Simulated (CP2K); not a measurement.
# C2H7B2F (SMILES CB(C)BF): PM6

Aim: the vertical ionisation energy of C2H7B2F at PM6, from 2 runs. 

Program for the calculation: CP2K 2026.2.

3 further runs of the same task are left out: 3 set aside as unsound or not needed.

## Step 1: The structure to begin with

C2H7B2F: 12 atoms, total charge 0, spin state singlet. As SMILES, `CB(C)BF`. The coordinates come from a GFN2-xTB relaxation.

Bond lengths: C1–B2 1.583 Å, B2–C3 1.583 Å, B2–B4 1.665 Å, B4–F5 1.326 Å, C1–H6 1.088 Å, C1–H7 1.088 Å, C1–H8 1.091 Å, C3–H9 1.088 Å, C3–H10 1.091 Å, C3–H11 1.088 Å, B4–H12 1.187 Å. Some angles: C1–B2–C3 116.5°, C1–B2–B4 121.7°, C3–B2–B4 121.7°, B2–B4–F5 123.3°, B2–C1–H6 114.1°, B2–C1–H7 113.7°, B2–C1–H8 107.4°, B2–C3–H9 113.4°, B2–C3–H10 107.3°, B2–C3–H11 114.4°.

## Step 2: The energy at PM6

The input, calc.inp:

```
&GLOBAL
 PROJECT calc
 RUN_TYPE ENERGY
 PRINT_LEVEL MEDIUM
&END GLOBAL
&FORCE_EVAL
 METHOD QUICKSTEP
 &DFT
  CHARGE 0
  MULTIPLICITY 1
  &QS
   METHOD PM6
   EPS_DEFAULT 1.0E-10
   &SE
    &COULOMB
     CUTOFF [angstrom] 50
     RC_RANGE [angstrom] 0
    &END COULOMB
    &EXCHANGE
     CUTOFF [angstrom] 50
     RC_RANGE [angstrom] 0
    &END EXCHANGE
   &END SE
  &END QS
  &POISSON
   PERIODIC NONE
   POISSON_SOLVER ANALYTIC
  &END POISSON
  &SCF
   SCF_GUESS ATOMIC
   EPS_SCF 1.0E-07
   MAX_SCF 80
   ADDED_MOS 4
   &DIAGONALIZATION
    ALGORITHM STANDARD
   &END DIAGONALIZATION
   &MIXING
    METHOD DIRECT_P_MIXING
    ALPHA 0.4
   &END MIXING
  &END SCF
  &PRINT
   &MOMENTS
    PERIODIC F
    REFERENCE COM
    MAX_MOMENT 1
   &END MOMENTS
   &MO ON
    ENERGIES T
    OCCUPATION_NUMBERS T
    NDIGITS 6
    &EACH
     QS_SCF 0
    &END EACH
    ADD_LAST NUMERIC
   &END MO
   &HIRSHFELD OFF
   &END HIRSHFELD
  &END PRINT
 &END DFT
 &SUBSYS
  &CELL
   ABC [angstrom] 19.9 20.3 20.3
   PERIODIC NONE
  &END CELL
  &COORD
   C     -1.118400    -0.110950     1.018820
   B     -0.010800     0.088040    -0.093850
   C      1.206980    -0.922610    -0.067500
   B     -0.092440     1.332390    -1.196430
   F     -0.740800     1.241660    -2.349600
   H     -1.598680     0.811700     1.337110
   H     -0.761840    -0.635220     1.902890
   H     -1.906730    -0.729980     0.587080
   H      0.954830    -1.891760     0.357830
   H      1.972640    -0.492120     0.579910
   H      1.678730    -1.084330    -1.034090
   H      0.416510     2.393180    -1.042180
  &END COORD
  &TOPOLOGY
   &CENTER_COORDINATES
   &END CENTER_COORDINATES
  &END TOPOLOGY
 &END SUBSYS
&END FORCE_EVAL
```

Run with:

```sh
$ OMP_NUM_THREADS=1 cp2k.psmp -i calc.inp -o calc.out
```

Standard output:

```text
CP2K| version string:                                       CP2K version 2026.2
[...]
 GLOBAL| Method name                                                        CP2K
[...]
 GLOBAL| Run type                                                         ENERGY
[...]
                             - Atoms:                                         12
[...]
                             - Spherical basis functions:                     27
[...]
 Number of electrons:                                                         28
[...]
     1 P_Mix/Diag. 0.40E+00    0.0     0.75352753       -26.9175605565 -2.69E+01
[...]
    21 DIIS/Diag.  0.10E-06    0.0     0.00000010       -33.9148313922  4.26E-14
  *** SCF run converged in    21 steps ***
  Core-core repulsion energy [eV]:                           1777.67698086776409
  Core Hamiltonian energy [eV]:                             -1497.05165170477039
  Two-electron integral energy [eV]:                        -2406.98964921086281
  Electronic energy [eV]:                                   -2700.54647631020180
  Total energy [eV]:                                         -922.86949544243771
  Atomic reference energy [eV]:                               919.58745985547932
  Heat of formation [kcal/mol]:                               -75.68554463559808
[...]
 SE_DIPOLE| Moment [Debye]         -0.61473244       0.39483603      -1.51165531
 SE_DIPOLE| Derivative [a.u.]       0.00000000       0.00000000       0.00000000
 ENERGY| Total FORCE_EVAL ( QS ) energy [hartree]            -33.914831392159499
[...]
```

It took 1.2 s on 1 thread of Intel Xeon Platinum 8259CL at 2.50GHz (Skylake/Cascade Lake), shared host; peak memory 0.19 GiB.

## Step 3: The doublet cation

The input, calc.inp:

```
&GLOBAL
    PROJECT_NAME calc
    RUN_TYPE ENERGY
    PRINT_LEVEL MEDIUM
&END

&FORCE_EVAL
    METHOD QS
    &DFT
        CHARGE 1
        MULTIPLICITY 2
        LSD T
        ! Quickstep
        &QS
            METHOD PM6
            EPS_DEFAULT 1.0E-10
            &SE
                &COULOMB
                    CUTOFF [angstrom] 50
                    RC_RANGE [angstrom] 0
                &END
                &EXCHANGE
                    CUTOFF [angstrom] 50
                    RC_RANGE [angstrom] 0
                &END
            &END
        &END
        &POISSON
            PERIODIC NONE
            POISSON_SOLVER ANALYTIC
        &END
        &SCF
            SCF_GUESS ATOMIC
            EPS_SCF 1.0E-07
            MAX_SCF 30
            &OT
                MINIMIZER CG
                PRECONDITIONER FULL_ALL
            &END
            &OUTER_SCF
                EPS_SCF 1.0E-07
                MAX_SCF 10
            &END
        &END
        ! extra output
        &PRINT
            &MOMENTS
                PERIODIC F
                REFERENCE COM
                MAX_MOMENT 1
            &END
            &MO_CUBES
                NLUMO 1
                NHOMO -1
                WRITE_CUBE F
            &END
            &HIRSHFELD OFF
            &END
        &END
    &END
    ! atoms, cell and kinds
    &SUBSYS
        ! box in angstrom
        &CELL
            ABC 19.9 20.3 20.3
            PERIODIC NONE
        &END
        &COORD
            C     -1.118400    -0.110950     1.018820
            B     -0.010800     0.088040    -0.093850
            C      1.206980    -0.922610    -0.067500
            B     -0.092440     1.332390    -1.196430
            F     -0.740800     1.241660    -2.349600
            H     -1.598680     0.811700     1.337110
            H     -0.761840    -0.635220     1.902890
            H     -1.906730    -0.729980     0.587080
            H      0.954830    -1.891760     0.357830
            H      1.972640    -0.492120     0.579910
            H      1.678730    -1.084330    -1.034090
            H      0.416510     2.393180    -1.042180
        &END
        &TOPOLOGY
            &CENTER_COORDINATES
            &END
        &END
    &END
&END
```

Run with:

```sh
$ OMP_NUM_THREADS=1 cp2k.psmp -i calc.inp -o calc.out
```

Standard output:

```text
CP2K| version string:                                       CP2K version 2026.2
[...]
 GLOBAL| Method name                                                        CP2K
[...]
 GLOBAL| Run type                                                         ENERGY
[...]
                             - Atoms:                                         12
[...]
                             - Spherical basis functions:                     27
[...]
 Number of electrons:                                                         14
[...]
     1 OT CG       0.15E+00    0.0     0.14595726       -28.0637825493 -2.81E+01
[...]
    11 OT CG       0.90E+00    0.0     0.00000006       -33.5730156207 -1.95E-11
  *** SCF run converged in    11 steps ***
  Core-core repulsion energy [eV]:                           1777.67698086776409
  Core Hamiltonian energy [eV]:                             -1477.01284970042934
  Two-electron integral energy [eV]:                        -2428.46469288658091
  Electronic energy [eV]:                                   -2691.24519614372002
  Total energy [eV]:                                         -913.56821527595571
  Atomic reference energy [eV]:                               919.58745985547932
  Heat of formation [kcal/mol]:                               138.80708853566287
[...]
 SE_DIPOLE| Moment [Debye]         -1.33164811      -0.69980011      -1.99009167
 SE_DIPOLE| Derivative [a.u.]       0.00000000       0.00000000       0.00000000
 *** WARNING in qs_scf_post_se.F:140 :: Printing of MO cube files not ***
 *** implemented for Semi-Empirical method.                           ***
 ENERGY| Total FORCE_EVAL ( QS ) energy [hartree]            -33.573015620660584
[...]
```

Run time: 3 s. Hardware: 1 thread of Intel Xeon Platinum 8259CL at 2.50GHz (Skylake/Cascade Lake), shared host; peak memory 0.19 GiB.

## Step 4: What came out

At PM6:

```
                                          quantity           value
                     singlet C2H7B2F: total energy    -33.91483 Eh
                    singlet C2H7B2F: dipole moment          1.68 D
                      singlet C2H7B2F: HOMO energy        -9.47 eV
                      singlet C2H7B2F: LUMO energy         0.35 eV
                    singlet C2H7B2F: HOMO–LUMO gap         9.82 eV
                singlet C2H7B2F: heat of formation  -75.7 kcal/mol
                      doublet cation: total energy    -33.57302 Eh
                 doublet cation: heat of formation  138.8 kcal/mol
vertical ionisation energy (to the doublet cation)        9.301 eV
```

In words: Removing an electron at fixed nuclei costs 9.30 eV (214 kcal/mol).
